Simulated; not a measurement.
# CH4OSSi: short molecular-dynamics run in Python

How does CH4OSSi move over a short run? A script is to give a short molecular-dynamics run; the system is CH4OSSi.

Computed with an electronic-structure code through its Python package. Level of theory: B3LYP/6-31G*.

### Step 1. The structure

Bond lengths: C1–S2 1.787 Å, S2–Si3 2.161 Å, Si3–O4 1.705 Å, C1–H5 1.066 Å, C1–H6 1.068 Å, C1–H7 1.142 Å, O4–H8 0.937 Å. Angles: C1–S2–Si3 105.1°, S2–C1–H5 112.9°, S2–C1–H6 113.2°, S2–C1–H7 109.7°, H5–C1–H6 110.8°, H5–C1–H7 105.4°, H6–C1–H7 104.2°, S2–Si3–O4 100.5°, Si3–O4–H8 118.3°.

No structure file is read: the coordinates are typed or built in the script.

### Step 2. Script

Input file md_ch4ossi.py:

```python
# -*- coding: utf-8 -*-
"""A short Born-Oppenheimer trajectory of CH4OSSi."""

import dft
import numpy as np

BASIS_SET = "6-31G*"
XC = "b3lyp"
N_STEPS = 20
TEMPERATURE_K = 200

GEOMETRY = """
C     0.72520    0.72840   -0.76300
S     0.07590   -0.92580   -0.94800
Si   -1.75560   -0.94470    0.19810
O    -1.13040   -0.96420    1.78420
H     0.88420    0.99960    0.25610
H     1.60490    0.90230   -1.34270
H    -0.02920    1.48590   -1.16390
H    -0.28300   -1.33870    1.92320
"""

mol = dft.Crystal.molecule()
for line in GEOMETRY.strip().splitlines():
    symbol, *xyz = line.split()
    mol = mol.atom(symbol, [float(v) for v in xyz])

calc = mol.calculation().basis(gaussian=BASIS_SET).functional(XC)
symbols = [site.symbol for site in mol.cartesian_sites]
start = np.array([site.position_ang for site in mol.cartesian_sites], dtype=float)
summary = calc.relax(force_tolerance=0.02).run().report
end = np.array(summary["positions_ang"])
minimum = dft.Crystal.molecule()
for symbol, place in zip(symbols, end):
    minimum = minimum.atom(symbol, place.tolist())

# dynamics from the relaxed geometry
calc = (
    minimum.calculation()
    .basis(gaussian=BASIS_SET)
    .functional(XC)
    .md("nve", timestep=1.0, steps=N_STEPS, temperature=TEMPERATURE_K, initial_velocities="maxwell_boltzmann", seed=69)
)
frames = []
out = calc.session().plan().execute(on_event=lambda e: frames.append(e["data"]) if e["event"] == "md_step" else None)
print("t (fs)   E_pot (eV)      E_kin (eV)   T (K)   d(0-1) (A)")
for f in frames[::2]:
    xyz = np.array(f["positions_ang"])
    print(f"{f['time_fs']:6.2f} {f['lagrangian_ev']:14.5f} {f['e_kin_ev']:10.5f} {f['temperature_k']:8.1f} {np.linalg.norm(xyz[0] - xyz[1]):9.4f}")
kept = np.array([f["conserved_ev"] for f in frames])
print(f"conserved energy moves by at most {1000 * np.ptp(kept):.3f} meV")
```

### Step 3. What the engine is handed

The engine receives this input (first run):

```yaml
crystal:
  periodic: [false, false, false]
  atoms:
    - { symbol: C, position_ang: [0.7252, 0.7284, -0.763] }
    - { symbol: S, position_ang: [0.0759, -0.9258, -0.948] }
    - { symbol: Si, position_ang: [-1.7556, -0.9447, 0.1981] }
    - { symbol: O, position_ang: [-1.1304, -0.9642, 1.7842] }
    - { symbol: H, position_ang: [0.8842, 0.9996, 0.2561] }
    - { symbol: H, position_ang: [1.6049, 0.9023, -1.3427] }
    - { symbol: H, position_ang: [-0.0292, 1.4859, -1.1639] }
    - { symbol: H, position_ang: [-0.283, -1.3387, 1.9232] }
basis:
  gaussian:
    orbitals: "6-31G*"
hamiltonian:
  xc: b3lyp
relax:
  f_tol: 0.02
```

### Step 4. Running it

On the command line:

```console
> python md_ch4ossi.py
```

Log:

```text
t (fs)   E_pot (eV)      E_kin (eV)   T (K)   d(0-1) (A)
  0.00   -21863.10838    0.15511    200.0    1.8440
  2.00   -21863.07516    0.12433    160.3    1.8359
  4.00   -21863.06275    0.11086    142.9    1.8305
  6.00   -21863.04607    0.09449    121.8    1.8286
  8.00   -21863.03564    0.08457    109.0    1.8288
 10.00   -21863.05122    0.09914    127.8    1.8296
 12.00   -21863.04552    0.09336    120.4    1.8314
 14.00   -21863.01708    0.06611     85.2    1.8350
 16.00   -21863.01523    0.06323     81.5    1.8398
 18.00   -21862.99944    0.04803     61.9    1.8438
 20.00   -21863.00198    0.05088     65.6    1.8452
conserved energy moves by at most 3.025 meV
```

Wall time 99 s (1 thread of AMD EPYC 9B14 (Zen 4), shared host); peak memory 0.23 GiB.

### Step 5. Inputs of later runs

The engine's inputs for the other runs:

Run 2, against run 1:

```diff
@@ -4,8 +4,8 @@
-    - { symbol: C, position_ang: [0.7252, 0.7284, -0.763] }
-    - { symbol: S, position_ang: [0.0759, -0.9258, -0.948] }
-    - { symbol: Si, position_ang: [-1.7556, -0.9447, 0.1981] }
-    - { symbol: O, position_ang: [-1.1304, -0.9642, 1.7842] }
-    - { symbol: H, position_ang: [0.8842, 0.9996, 0.2561] }
-    - { symbol: H, position_ang: [1.6049, 0.9023, -1.3427] }
-    - { symbol: H, position_ang: [-0.0292, 1.4859, -1.1639] }
-    - { symbol: H, position_ang: [-0.283, -1.3387, 1.9232] }
+    - { symbol: C, position_ang: [0.7257231129035073, 0.5566532382702152, -0.6019630825267606] }
+    - { symbol: S, position_ang: [-0.20194613073168644, -0.8552814258357588, -1.3410615587920451] }
+    - { symbol: Si, position_ang: [-1.5013574214353445, -1.655112908744164, 0.23702427195923198] }
+    - { symbol: O, position_ang: [-1.1728583740158478, -0.6858253928823299, 1.55730747738922] }
+    - { symbol: H, position_ang: [1.3542518436742772, 0.22714904117524556, 0.2308383977295869] }
+    - { symbol: H, position_ang: [1.3754432874260019, 0.9616295566115581, -1.3807653065543726] }
+    - { symbol: H, position_ang: [0.047042416017191245, 1.3505140521953658, -0.275861241928256] }
+    - { symbol: H, position_ang: [-0.5342987338380989, 0.043073839209867765, 1.5184810427233957] }
@@ -17,2 +17,7 @@
-relax:
-  f_tol: 0.02
+md:
+  timestep: 1.0
+  n_steps: 20
+  ensemble: nve
+  temperature: 200.0
+  initial_velocities: maxwell_boltzmann
+  seed: 69
```

### Step 6. What each run gave

The 2 runs, in the order started:

| run | kind of run | energy from run 1 (eV) | SCF cycles in all | CPU time (s) |
| --- | --- | --- | --- | --- |
| 1 | relaxation | 0.0000 | 184 | 53 |
| 2 | dynamics | 0.1064 | 190 | 46 |

### Step 7. The relaxation of run 1, step by step

The steps of the relaxation:

```
step  energy from step 1 (eV)  largest force component (eV/Å)
   1                   0.0000                          2.3804
   2                  -0.1545                          2.1814
   3                  -0.1787                          1.9107
   4                  -0.3068                          0.4201
   5                  -0.3159                          0.3560
   6                  -0.3597                          0.6070
   7                  -0.4222                          1.0442
   8                  -0.4666                          1.1110
   9                  -0.4452                          1.7518
  10                  -0.5280                          0.6221
  11                  -0.5566                          0.2764
  12                  -0.5773                          0.3068
  13                  -0.5926                          0.3152
  14                  -0.5975                          0.1614
  15                  -0.5454                          0.8731
  16                  -0.6031                          0.0654
  17                  -0.6043                          0.1578
  18                  -0.6061                          0.0940
  19                  -0.6088                          0.0093
  20                  -0.6092                          0.0226
  21                  -0.6093                          0.0298
  22                  -0.6093                          0.0133
```

Step 1 is the start. Steps 9, 15 were tried and not accepted.

Before: Bond lengths: C1–S2 1.787 Å, S2–Si3 2.161 Å, Si3–O4 1.705 Å, C1–H5 1.066 Å, C1–H6 1.068 Å, C1–H7 1.142 Å, O4–H8 0.937 Å. Angles: C1–S2–Si3 105.1°, S2–C1–H5 112.9°, S2–C1–H6 113.2°, S2–C1–H7 109.7°, H5–C1–H6 110.8°, H5–C1–H7 105.4°, H6–C1–H7 104.2°, S2–Si3–O4 100.5°, Si3–O4–H8 118.3°.

After: Bond lengths: C1–S2 1.844 Å, S2–Si3 2.195 Å, Si3–O4 1.671 Å, C1–H5 1.094 Å, C1–H6 1.092 Å, C1–H7 1.094 Å, O4–H8 0.970 Å. Angles: C1–S2–Si3 106.8°, S2–C1–H5 111.3°, S2–C1–H6 107.3°, S2–C1–H7 111.3°, H5–C1–H6 108.2°, H5–C1–H7 110.4°, H6–C1–H7 108.2°, S2–Si3–O4 103.9°, Si3–O4–H8 122.3°.

### Step 8. What the atoms did

Step by step:

| time (fs) | T (K) | change of potential energy (meV/atom) | change of conserved energy (meV/atom) | mean square move (Å²) |
| --- | --- | --- | --- | --- |
| 0.0 | 200 | 0.0 | 0.00 | 0.0000 |
| 1.0 | 186 | 1.5 | 0.13 | 0.0002 |
| 2.0 | 160 | 4.2 | 0.31 | 0.0008 |
| 3.0 | 146 | 5.5 | 0.29 | 0.0015 |
| 4.0 | 143 | 5.7 | 0.17 | 0.0024 |
| 5.0 | 136 | 6.3 | 0.15 | 0.0034 |
| 6.0 | 122 | 7.8 | 0.21 | 0.0046 |
| 7.0 | 109 | 9.1 | 0.29 | 0.0058 |
| 8.0 | 109 | 9.1 | 0.27 | 0.0069 |
| 9.0 | 119 | 8.0 | 0.19 | 0.0081 |
| 10.0 | 128 | 7.1 | 0.15 | 0.0093 |
| 11.0 | 129 | 7.1 | 0.15 | 0.0107 |
| 12.0 | 120 | 7.9 | 0.14 | 0.0123 |
| 13.0 | 103 | 9.6 | 0.20 | 0.0142 |
| 14.0 | 85 | 11.4 | 0.29 | 0.0162 |
| 15.0 | 79 | 12.0 | 0.27 | 0.0180 |
| 16.0 | 82 | 11.6 | 0.16 | 0.0197 |
| 17.0 | 78 | 11.9 | 0.10 | 0.0211 |
| 18.0 | 62 | 13.6 | 0.23 | 0.0224 |
| 19.0 | 52 | 14.7 | 0.38 | 0.0234 |
| 20.0 | 66 | 13.3 | 0.27 | 0.0241 |

Positions (Å) and forces (eV/Å) at 20.0 fs:

```xyz
8

C     0.678    0.525   -0.554   -0.478   -0.350   -0.727
S    -0.203   -0.866   -1.386    0.010   -0.050    0.241
Si   -1.465   -1.627    0.239   -0.409   -0.193    0.041
O    -1.190   -0.666    1.584   -0.477   -0.693   -0.302
H     1.162    0.147    0.326    0.374    0.058    0.637
H     1.420    0.890   -1.244    0.392    0.224   -0.234
H    -0.044    1.304   -0.353   -0.045    0.363    0.315
H    -0.414   -0.130    1.724    0.633    0.641    0.029
```

### Step 9. What came out

| quantity | value |
| --- | --- |
| runs compared | 2 |
| moves of the relaxation of run 1 | 19 |
| energy gained in run 1 | 0.609 eV |
| last largest force component of run 1 | 0.0133 eV/Å |
| length of the run | 20 steps, 20 fs |
| mean temperature, second half | 89 K |
| farthest move | 0.29 Å |
| largest change of the conserved energy | 0.38 meV/atom |

Run 1: The relaxation took 19 moves; the largest shift is 1.462 Å, of atom 8 (H). So large a move can change the bonding: the results belong to the relaxed structure. The temperature swings between 52 and 200 K, with a mean of 89 K in the second half; from a start near a minimum about half of the kinetic energy passes into potential energy. The conserved energy stays within 0.38 meV/atom, so the time step holds. 20 fs show the first vibrations only, not equilibrium. Caveats:
- The trajectory is only some femtoseconds long, and gives no averages; where the script doesn't relax first, it starts from a rough generated geometry.
- b3lyp holds the VWN-RPA fit, as in Gaussian; the form of ORCA and Turbomole is b3lyp5.
- The temperature counts the internal degrees of freedom alone.
- With hydrogen a step over 0.5 fs is long.
